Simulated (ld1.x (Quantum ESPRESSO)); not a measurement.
# A TM potential for Au, from input to tests

Task: generate the file, and judge it by its errors in other configurations, its logarithmic derivatives, its ghosts and its cutoff.

The numbers are computed with ld1.x (Quantum ESPRESSO) 7.5 (PBEsol, scalar-relativistic, spin-unpolarised reference atom).

**1. The atom and the settings**

Typed settings, in words:

```json
{
 "element": "gold (Au, Z = 79)",
 "type": "norm-conserving Troullier–Martins (Kleinman–Bylander form)",
 "frozen core": "[Kr] 4d10 4f14",
 "valence charge": "19",
 "reference configuration": "5s2 5p6 5d10 6s1 6p0",
 "partial waves": "5s (bound): rc 1.60 bohr; 5d (bound): rc 2.35 bohr; 5p (bound): rc 0.95 bohr",
 "occupied shells without a wave": "6s",
 "local potential": "the p channel",
 "core correction": "a·sin(br)/r model core inside 0.75 bohr"
}
```

The outer shells as boxes (Hund's rule for the drawing; the calculation is spin-unpolarised):

```
[Kr] core
4d [↑↓][↑↓][↑↓][↑↓][↑↓]
4f [↑↓][↑↓][↑↓][↑↓][↑↓][↑↓][↑↓]
5s [↑↓]
5p [↑↓][↑↓][↑↓]
5d [↑↓][↑↓][↑↓][↑↓][↑↓]
6s [↑ ]
6p [  ][  ][  ]
```

**2. The generation run**

File Au.in:

```
 &input
   title='Au', zed=79., rel=1, dft='PBESOL', iswitch=3,
   config='[Xe] 4f14 5d10 6s1 6p0',
   nld=3, rlderiv=2.55, eminld=-10.0, emaxld=5.0, deld=0.04
 /
 &inputp
   pseudotype=2, tm=.true., lloc=1,
   nlcc=.true., rcore=0.75,
   file_pseudopw='Au.UPF', file_wfcaegen='ae.wfc', file_wfcncgen='nc.wfc', file_beta='beta', file_chi='chi'
 /
3
5S  1  0   2.00   0.00  1.60  1.60  0.0
5D  3  2  10.00   0.00  2.35  2.35  0.0
5P  2  1   6.00   0.00  0.95  0.95  0.0
 &test
   configts(1)='5s2 5p6 5d10 6s1 6p0'
 /
```

The run is started by

```sh
$ ld1.x < Au.in > Au.out
```

The output, Au.out (without the banner and most projector matrices):

```text
     Program LD1 v.7.5
     --------------------------- All-electron run ----------------------------

     Au
     scalar relativistic calculation

     atomic number is 79.00
     dft =PBESOL   lsd =0 sic =0 latt =0  beta=0.20 tr2=1.0E-14
     Exchange-correlation= PBESOL
                           (   1   4  10   8   0   0   0)
     mesh =1279 r(mesh) = 100.03820 a.u. xmin = -7.00 dx = 0.01250
     1 Ry =  13.60569312 eV, c = 137.03599908

     n l     nl                  e(Ry)          e(Ha)          e(eV)
     1 0     1S 1( 2.00)     -5935.7576     -2967.8788    -80760.0967
     2 0     2S 1( 2.00)     -1047.3077      -523.6538    -14249.3469
     2 1     2P 1( 6.00)      -905.3791      -452.6896    -12318.3104
     3 0     3S 1( 2.00)      -247.1762      -123.5881     -3363.0041
     3 1     3P 1( 6.00)      -206.0203      -103.0101     -2803.0489
     4 0     4S 1( 2.00)       -53.6236       -26.8118      -729.5858
     4 1     4P 1( 6.00)       -40.1299       -20.0650      -545.9954
     3 2     3D 1(10.00)      -162.0761       -81.0381     -2205.1580
     5 0     5S 1( 2.00)        -7.9699        -3.9850      -108.4366
     5 1     5P 1( 6.00)        -4.3955        -2.1978       -59.8042
     4 2     4D 1(10.00)       -23.9421       -11.9710      -325.7487
     4 3     4F 1(14.00)        -5.9675        -2.9838       -81.1921
     5 2     5D 1(10.00)        -0.5072        -0.2536        -6.9013
     6 0     6S 1( 1.00)        -0.4263        -0.2131        -5.7999
     6 1     6P 1( 0.00)        -0.0516        -0.0258        -0.7020

     final scf error:  5.2E-15 reached in  36 iterations

     Etot =  -38013.230814 Ry,  -19006.615407 Ha, -517196.353070 eV

     Ekin =   42540.318734 Ry,   21270.159367 Ha,  578790.522046 eV
     Encl =  -94610.850843 Ry,  -47305.425422 Ha,-1287246.202682 eV
     Eh   =   14771.373626 Ry,    7385.686813 Ha,  200974.776560 eV
     Exc  =    -714.072330 Ry,    -357.036165 Ha,   -9715.448995 eV

     normalization and overlap integrals

     s(1S/1S) =  1.000000  <r> =   0.0169  <r2> =    0.0004  r(max) =   0.0104
     s(2S/2S) =  1.000000  <r> =   0.0711  <r2> =    0.0060  r(max) =   0.0604
     s(2P/2P) =  1.000000  <r> =   0.0643  <r2> =    0.0050  r(max) =   0.0501
     s(3S/3S) =  1.000000  <r> =   0.1839  <r2> =    0.0387  r(max) =   0.1704
     s(3P/3P) =  1.000000  <r> =   0.1852  <r2> =    0.0398  r(max) =   0.1683
     s(4S/4S) =  1.000000  <r> =   0.4071  <r2> =    0.1870  r(max) =   0.3841
     s(4P/4P) =  1.000000  <r> =   0.4337  <r2> =    0.2138  r(max) =   0.4038
     s(3D/3D) =  1.000000  <r> =   0.1677  <r2> =    0.0329  r(max) =   0.1378
     s(5S/5S) =  1.000000  <r> =   0.9266  <r2> =    0.9637  r(max) =   0.8441
     s(5P/5P) =  1.000000  <r> =   1.0729  <r2> =    1.3036  r(max) =   0.9565
     s(4D/4D) =  1.000000  <r> =   0.4585  <r2> =    0.2429  r(max) =   0.4088
     s(4F/4F) =  1.000000  <r> =   0.4987  <r2> =    0.3016  r(max) =   0.3746
     s(5D/5D) =  1.000000  <r> =   1.6192  <r2> =    3.1812  r(max) =   1.2129
     s(6S/6S) =  1.000000  <r> =   2.8452  <r2> =    9.3488  r(max) =   2.3234
     s(6P/6P) =  1.000000  <r> =   5.0741  <r2> =   31.6865  r(max) =   3.5539

     ------------------------ End of All-electron run ------------------------

     --------------------- Generating NC pseudopotential ---------------------

      Generating local pot.: lloc=1, matching radius rcloc =   0.9500

      Computing core charge for nlcc:

       r > 0.75 : true rho core
       r < 0.75 : rho core = a sin(br)/r    a=  47.93  b=   3.56

      Integrated core pseudo-charge :  14.30

      Wfc   5S  rcut= 1.617  Using Troullier-Martins method

      Wfc   5D  rcut= 2.353  Using Troullier-Martins method

     ------------------- End of pseudopotential generation -------------------

     [... the all-electron block is printed once more ...]


     Computing logarithmic derivative in   2.55186
     Computing logarithmic derivative in   2.55186
     Computing the partial wave expansion
     R is outside the sphere for l=    0 j= 0.00
       no projector for channel:   1
     R is outside the sphere for l=    2 j= 0.00

     ---------------------- Testing the pseudopotential ----------------------

     Au
     scalar relativistic calculation

     atomic number is 79.00   valence charge is 19.00
     dft =PBESOL   lsd =0 sic =0 latt =0  beta=0.20 tr2=1.0E-14
     mesh =1279 r(mesh) = 100.03820 xmin = -7.00 dx = 0.01250

     n l     nl             e AE (Ry)        e PS (Ry)    De AE-PS (Ry)
     1 0     5S   1( 2.00)       -7.96994       -7.96993       -0.00001
     2 1     5P   1( 6.00)       -4.39553       -4.39560        0.00008
     3 2     5D   1(10.00)       -0.50724       -0.50724        0.00000
     2 0     6S   1( 1.00)       -0.42628       -0.52119        0.09491  !
     3 1     6P   1( 0.00)       -0.05160       -0.05267        0.00108

     eps = 7.2E-15  iter = 15

     Etot =  -38013.230814 Ry,  -19006.615407 Ha, -517196.353070 eV
     Etotps =  -312.067427 Ry,    -156.033713 Ha,   -4245.893643 eV

     Ekin =      84.203401 Ry,      42.101700 Ha,    1145.645628 eV
     Encl =    -560.433799 Ry,    -280.216899 Ha,   -7625.090285 eV
     Ehrt =     233.339933 Ry,     116.669966 Ha,    3174.751518 eV
     Ecxc =     -68.623689 Ry,     -34.311844 Ha,    -933.672851 eV
     (Ecc =     -36.701347 Ry,     -18.350674 Ha,    -499.347268 eV)
     Epseu=      -0.553272 Ry,      -0.276636 Ha,      -7.527653 eV

     ---------------------- End of pseudopotential test ----------------------
```

Run time: 1.7 s. Hardware: 1 thread of Neoverse-V2, shared host. (Generation and the later configuration tests together.)

Partial waves on a coarse radial grid (AE all-electron, PS pseudo):

```tsv
r (bohr)	5d AE	5d PS	5s AE	5s PS
0.118	0.2673	0.0036	0.4280	0.2148
0.235	-0.1850	0.0272	-0.2780	0.4216
0.353	-0.4108	0.0860	-0.6623	0.6176
0.470	-0.2396	0.1838	-0.0583	0.7924
0.588	0.0770	0.3160	0.6565	0.9391
0.705	0.3748	0.4645	1.0922	1.0427
0.822	0.6002	0.6096	1.2440	1.0906
0.940	0.7477	0.7329	1.2036	1.0727
1.058	0.8280	0.8193	1.0632	0.9901
1.175	0.8581	0.8639	0.8891	0.8604
1.292	0.8545	0.8711	0.7166	0.7094
1.410	0.8287	0.8487	0.5617	0.5609
1.528	0.7894	0.8068	0.4323	0.4323
1.645	0.7433	0.7555	0.3290	0.3290
1.763	0.6936	0.7004	0.2472	0.2472
1.880	0.6438	0.6468	0.1848	0.1848
1.998	0.5946	0.5955	0.1370	0.1370
2.115	0.5479	0.5480	0.1013	0.1013
2.232	0.5037	0.5037	0.0746	0.0746
2.350	0.4620	0.4620	0.0547	0.0547
2.468	0.4232	0.4232	0.0400	0.0400
2.585	0.3877	0.3877	0.0292	0.0292
2.702	0.3548	0.3548	0.0213	0.0213
2.820	0.3244	0.3244	0.0155	0.0155
2.938	0.2965	0.2965	0.0112	0.0112
3.055	0.2711	0.2711	0.0082	0.0082
```

**3. Testing the new file in other configurations**

File Au.test.in:

```
 &input
   title='Au', zed=79., rel=1, dft='PBESOL', iswitch=2,
   config='[Xe] 4f14 5d10 6s1 6p0'
 /
 &test
   file_pseudo='Au.UPF', nconf=8,
   configts(1)='5s2 5p6 5d10 6s1 6p0',
   configts(2)='5s2 5p6 5d10 6s0 6p0',
   configts(3)='5s2 5p6 5d9 6s0 6p0',
   configts(4)='5s2 5p6 5d8 6s0 6p0',
   configts(5)='5s2 5p6 5d10 6s0 6p1',
   configts(6)='5s2 5p6 5d7 6s0 6p0',
   configts(7)='5s2 5p6 5d9 6s1 6p0',
   configts(8)='5s2 5p5 5d10 6s1 6p0'
 /
```

The run is started by

```sh
$ ld1.x < Au.test.in > Au.test.out
```

Au.test.out, the pseudopotential blocks, each with the warnings that came before it:

```text
     ---------------------- Testing the pseudopotential ----------------------

     Au
     scalar relativistic calculation

     atomic number is 79.00   valence charge is 19.00
     dft =PBESOL   lsd =0 sic =0 latt =0  beta=0.20 tr2=1.0E-14
     mesh =1279 r(mesh) = 100.03820 xmin = -7.00 dx = 0.01250

     n l     nl             e AE (Ry)        e PS (Ry)    De AE-PS (Ry)
     1 0     5S   1( 2.00)       -7.96994       -7.96993       -0.00001
     2 1     5P   1( 6.00)       -4.39553       -4.39560        0.00008
     3 2     5D   1(10.00)       -0.50724       -0.50724        0.00000
     2 0     6S   1( 1.00)       -0.42628       -0.52119        0.09491  !
     3 1     6P   1( 0.00)       -0.05160       -0.05267        0.00108

     eps = 7.8E-15  iter = 14

     Etot =  -38013.230814 Ry,  -19006.615407 Ha, -517196.353070 eV
     Etotps =  -312.067426 Ry,    -156.033713 Ha,   -4245.893631 eV

     Ekin =      84.203401 Ry,      42.101700 Ha,    1145.645634 eV
     Encl =    -560.433798 Ry,    -280.216899 Ha,   -7625.090267 eV
     Ehrt =     233.339932 Ry,     116.669966 Ha,    3174.751506 eV
     Ecxc =     -68.623689 Ry,     -34.311844 Ha,    -933.672850 eV
     (Ecc =     -36.701347 Ry,     -18.350674 Ha,    -499.347268 eV)
     Epseu=      -0.553272 Ry,      -0.276636 Ha,      -7.527654 eV

     ---------------------- End of pseudopotential test ----------------------

     ---------------------- Testing the pseudopotential ----------------------

     Au
     [...]
     n l     nl             e AE (Ry)        e PS (Ry)    De AE-PS (Ry)
     1 0     5S   1( 2.00)       -8.59552       -8.66566        0.07014  !
     2 1     5P   1( 6.00)       -5.02497       -5.08193        0.05696  !
     3 2     5D   1(10.00)       -1.12868       -1.17457        0.04589  !
     2 0     6S   1( 0.00)       -0.97196       -1.12574        0.15378  !
     3 1     6P   1( 0.00)       -0.48608       -0.51824        0.03216  !

     eps = 6.2E-16  iter = 15

     Etot =  -38012.537066 Ry,  -19006.268533 Ha, -517186.914144 eV
     Etotps =  -311.249821 Ry,    -155.624910 Ha,   -4234.769545 eV
     dEtot_ae =       0.693748 Ry
     dEtot_ps =       0.817605 Ry,   Delta E=      -0.123857 Ry

     [...]
     ---------------------- End of pseudopotential test ----------------------

     ---------------------- Testing the pseudopotential ----------------------

     Au
     [...]
     n l     nl             e AE (Ry)        e PS (Ry)    De AE-PS (Ry)
     1 0     5S   1( 2.00)       -9.56027       -9.64206        0.08179  !
     2 1     5P   1( 6.00)       -5.97702       -6.04568        0.06866  !
     3 2     5D   1( 9.00)       -2.01124       -2.06817        0.05693  !
     2 0     6S   1( 0.00)       -1.67248       -1.87698        0.20450  !
     3 1     6P   1( 0.00)       -1.06545       -1.11476        0.04931  !

     eps = 8.4E-16  iter = 12

     Etot =  -38010.976112 Ry,  -19005.488056 Ha, -517165.676280 eV
     Etotps =  -309.636873 Ry,    -154.818437 Ha,   -4212.824275 eV
     dEtot_ae =       2.254702 Ry
     dEtot_ps =       2.430553 Ry,   Delta E=      -0.175850 Ry

     [...]
     ---------------------- End of pseudopotential test ----------------------

     ---------------------- Testing the pseudopotential ----------------------

     Au
     [...]
     n l     nl             e AE (Ry)        e PS (Ry)    De AE-PS (Ry)
     1 0     5S   1( 2.00)      -10.63652      -10.72605        0.08952  !
     2 1     5P   1( 6.00)       -7.03417       -7.11062        0.07645  !
     3 2     5D   1( 8.00)       -2.98828       -3.05232        0.06403  !
     2 0     6S   1( 0.00)       -2.44354       -2.70373        0.26019  !
     3 1     6P   1( 0.00)       -1.72646       -1.79143        0.06497  !

     eps = 9.8E-15  iter = 15

     Etot =  -38008.483989 Ry,  -19004.241994 Ha, -517131.769223 eV
     Etotps =  -307.083390 Ry,    -153.541695 Ha,   -4178.082363 eV
     dEtot_ae =       4.746825 Ry
     dEtot_ps =       4.984036 Ry,   Delta E=      -0.237211 Ry

     [...]
     ---------------------- End of pseudopotential test ----------------------

     ---------------------- Testing the pseudopotential ----------------------

     Au
     [...]
     n l     nl             e AE (Ry)        e PS (Ry)    De AE-PS (Ry)
     1 0     5S   1( 2.00)       -8.13164       -8.17996        0.04831  !
     2 1     5P   1( 6.00)       -4.55917       -4.59546        0.03628  !
     3 2     5D   1(10.00)       -0.66373       -0.68978        0.02605  !
     2 0     6S   1( 0.00)       -0.54287       -0.66506        0.12219  !
     3 1     6P   1( 1.00)       -0.13269       -0.13828        0.00560  !

     eps = 5.9E-15  iter = 14

     Etot =  -38012.838304 Ry,  -19006.419152 Ha, -517191.012703 eV
     Etotps =  -311.569158 Ry,    -155.784579 Ha,   -4239.114354 eV
     dEtot_ae =       0.392510 Ry
     dEtot_ps =       0.498268 Ry,   Delta E=      -0.105758 Ry

     [...]
     ---------------------- End of pseudopotential test ----------------------

     ---------------------- Testing the pseudopotential ----------------------

     Au
     [...]
     n l     nl             e AE (Ry)        e PS (Ry)    De AE-PS (Ry)
     1 0     5S   1( 2.00)      -11.80395      -11.89821        0.09426  !
     2 1     5P   1( 6.00)       -8.17651       -8.25757        0.08106  !
     3 2     5D   1( 7.00)       -4.04343       -4.11096        0.06754  !
     2 0     6S   1( 0.00)       -3.27381       -3.59606        0.32225  !
     3 1     6P   1( 0.00)       -2.45371       -2.53341        0.07969  !

     eps = 4.2E-15  iter = 18

     Etot =  -38004.975084 Ry,  -19002.487542 Ha, -517084.028135 eV
     Etotps =  -303.507433 Ry,    -151.753717 Ha,   -4129.428995 eV
     dEtot_ae =       8.255730 Ry
     dEtot_ps =       8.559993 Ry,   Delta E=      -0.304262 Ry

     [...]
     ---------------------- End of pseudopotential test ----------------------

     ---------------------- Testing the pseudopotential ----------------------

     Au
     [...]
     n l     nl             e AE (Ry)        e PS (Ry)    De AE-PS (Ry)
     1 0     5S   1( 2.00)       -8.83415       -8.83663        0.00248
     2 1     5P   1( 6.00)       -5.24960       -5.25618        0.00658  !
     3 2     5D   1( 9.00)       -1.30155       -1.31002        0.00847  !
     2 0     6S   1( 1.00)       -1.05805       -1.19689        0.13884  !
     3 1     6P   1( 0.00)       -0.53816       -0.55295        0.01480  !

     eps = 2.6E-15  iter = 10

     Etot =  -38012.337452 Ry,  -19006.168726 Ha, -517184.198260 eV
     Etotps =  -311.169239 Ry,    -155.584620 Ha,   -4233.673180 eV
     dEtot_ae =       0.893362 Ry
     dEtot_ps =       0.898187 Ry,   Delta E=      -0.004825 Ry

     [...]
     ---------------------- End of pseudopotential test ----------------------

     Warning: n=1, l=0 expected 0 nodes, found 1
     ---------------------- Testing the pseudopotential ----------------------

     Au
     [...]
     n l     nl             e AE (Ry)        e PS (Ry)    De AE-PS (Ry)
     1 0     5S   1( 2.00)       -8.97345       -8.99657        0.02312  !
     2 1     5P   1( 5.00)       -5.36522       -5.37780        0.01258  !
     3 2     5D   1(10.00)       -1.36739       -1.37384        0.00645  !
     2 0     6S   1( 1.00)       -1.07129       -1.22233        0.15104  !
     3 1     6P   1( 0.00)       -0.54185       -0.55668        0.01483  !

     eps = 7.9E-15  iter = 12

     Etot =  -38008.369889 Ry,  -19004.184944 Ha, -517130.216812 eV
     Etotps =  -307.193980 Ry,    -153.596990 Ha,   -4179.587028 eV
     dEtot_ae =       4.860925 Ry
     dEtot_ps =       4.873445 Ry,   Delta E=      -0.012520 Ry

     [...]
     ---------------------- End of pseudopotential test ----------------------
```

Energies count from the reference configuration 5s2 5p6 5d10 6s1 6p0; the error is all-electron less pseudo. A star marks tests that logged a warning.

```tsv
valence configuration	charge	ΔE all-electron (eV)	error AE − PS (meV)
5s2 5p6 5d10 6s0 6p0	+1	9.439	-1685
5s2 5p6 5d9 6s0 6p0	+2	30.677	-2393
5s2 5p6 5d8 6s0 6p0	+3	64.584	-3227
5s2 5p6 5d10 6s0 6p1	0	5.340	-1439
5s2 5p6 5d7 6s0 6p0	+4	112.325	-4140
5s2 5p6 5d9 6s1 6p0	+1	12.155	-66
5s2 5p5 5d10 6s1 6p0 *	+1	66.136	-170
```

**4. Logarithmic derivatives**

Taken from the files of the generation run. The phase is arctan(r·u′/u) with u = r·R, unwrapped, with energies in Ry. A pole is an energy at which the radial function vanishes at the test radius. The pseudo phase is shifted by a multiple of π to meet the all-electron one at the reference energy. Levels narrower than the energy grid can be missing from the poles. The last column is the largest difference on the grid between −1 and +1 Ry.

| channel | radius (bohr) | reference (Ry) | poles AE | poles PS | window around the reference with phases within 0.05 rad (Ry) | largest difference near zero (rad) |
| --- | --- | --- | --- | --- | --- | --- |
| s | 2.55 | -7.97 | -7.98, 1.75 | -7.98, 1.10 | below -1.4 | 0.435 |
| p | 2.55 | -4.40 | -4.36, 3.56 | -4.36, 3.47 | the whole range | 0.032 |
| d | 2.55 | -0.51 | -0.12 | -0.12 | below 2.4 | 0.002 |

Phases (rad) along the scan:

```tsv
E (Ry)	s AE	s PS	p AE	p PS
-10.00	1.440	1.440	1.442	1.442
-9.52	1.436	1.436	1.439	1.439
-9.04	1.431	1.431	1.435	1.435
-8.56	1.425	1.425	1.431	1.431
-8.08	1.407	1.407	1.426	1.426
-7.60	-1.719	-1.719	1.421	1.421
-7.12	-1.727	-1.727	1.415	1.415
-6.64	-1.735	-1.735	1.408	1.408
-6.16	-1.743	-1.743	1.400	1.400
-5.68	-1.752	-1.752	1.390	1.390
-5.20	-1.762	-1.763	1.374	1.374
-4.72	-1.775	-1.775	1.334	1.334
-4.24	-1.790	-1.791	-1.694	-1.694
-3.76	-1.809	-1.810	-1.761	-1.762
-3.28	-1.834	-1.836	-1.787	-1.787
-2.80	-1.868	-1.871	-1.811	-1.811
-2.32	-1.918	-1.925	-1.839	-1.839
-1.84	-1.999	-2.017	-1.877	-1.877
-1.36	-2.155	-2.213	-1.930	-1.931
-0.88	-2.550	-2.800	-2.014	-2.015
-0.40	-3.546	-3.959	-2.165	-2.169
0.08	-4.250	-4.436	-2.501	-2.514
0.56	-4.499	-4.610	-3.284	-3.316
1.04	-4.616	-4.703	-4.047	-4.068
1.52	-4.686	-4.768	-4.370	-4.382
2.00	-4.737	-4.826	-4.519	-4.528
2.48	-4.779	-4.889	-4.604	-4.611
2.96	-4.818	-4.973	-4.661	-4.667
3.44	-4.860	-5.122	-4.704	-4.710
3.92	-4.909	-5.502	-4.739	-4.745
4.40	-4.977	-6.622	-4.771	-4.779
4.88	-5.083	-7.364	-4.802	-4.812
```

**5. Cutoff and ghost test in a Bessel basis**

This step uses the generator's waves and projectors in a separate script. Basis: spherical Bessel functions vanishing at 20 bohr, q² up to the cutoff; potential fixed at the reference.

All-electron valence levels (Ry): 5s -7.9699, 6s -0.4263, 5d -0.5072, 5p -4.3955, 6p -0.0516. The lowest levels of each channel (Ry) by cutoff; the last column sums, over occupied levels, occupation times the distance from the level at 400 Ry. A positive value at high cutoff is not a bound level.

```tsv
cutoff (Ry)	s #1	s #2	d #1	p #1	p #2	f #1	Σ f·Δε (mRy)
8	-7.6645	-0.3861	0.0517	-2.8533	-0.0073	0.1152	15589.2
21	-7.9097	-0.5168	-0.4232	-4.1933	-0.0461	0.1152	2178.9
50	-7.9667	-0.5201	-0.5071	-4.3343	-0.0503	0.1152	376.9
90	-7.9699	-0.5209	-0.5072	-4.3827	-0.0522	0.1152	77.8
160	-7.9699	-0.5211	-0.5072	-4.3945	-0.0526	0.1152	6.5
180	-7.9699	-0.5212	-0.5072	-4.3945	-0.0526	0.1152	6.4
260	-7.9699	-0.5212	-0.5072	-4.3955	-0.0526	0.1152	0.7
350	-7.9699	-0.5212	-0.5072	-4.3956	-0.0526	0.1152	0.2
400	-7.9699	-0.5212	-0.5072	-4.3956	-0.0526	0.1152	0.0
```

The sum stays within 10 mRy from 160 Ry and within 1 mRy from 260 Ry. The sum leaves out empty levels, which can need more. Ghost test: no level below the all-electron spectrum of its channel (s, d, p, f tested).

**6. Results**

| quantity | value |
| --- | --- |
| cutoffs for 10 and 1 mRy, occupied levels | 160 Ry and 260 Ry |
| bound ghosts | none found |
| largest miss of a reference level | 1291 meV (6s) |
| largest test error (AE − PS) | -4140 meV, for 5s2 5p6 5d7 6s0 6p0 |
| largest phase difference near zero energy, channels read | 0.435 rad |

What this shows: Already in the reference configuration the 6s level is off by 1291 meV; it has no partial wave or projector of its own. The worst unpolarised test, 5s2 5p6 5d7 6s0 6p0, is off by 4140 meV on 112.3 eV; by total energies transferability rates as poor. That test lies far up in energy; among those under 40 eV, nearer to bonding, the largest error is 2393 meV. The potential is very hard: the looser tolerance needs 160 Ry. The slowest occupied level is 5p: taken alone it needs 200 Ry to come within 1 mRy, against 70 Ry for 5s. The Bessel-basis test finds no level below the valence levels. Near zero energy the largest phase difference among the channels read is 0.44 rad, in the s channel. In the s channel the atom's pole at 1.75 Ry sits lower, at 1.10 Ry, in the pseudo curve. These are tests on the free atom; a crystal test is still owed.
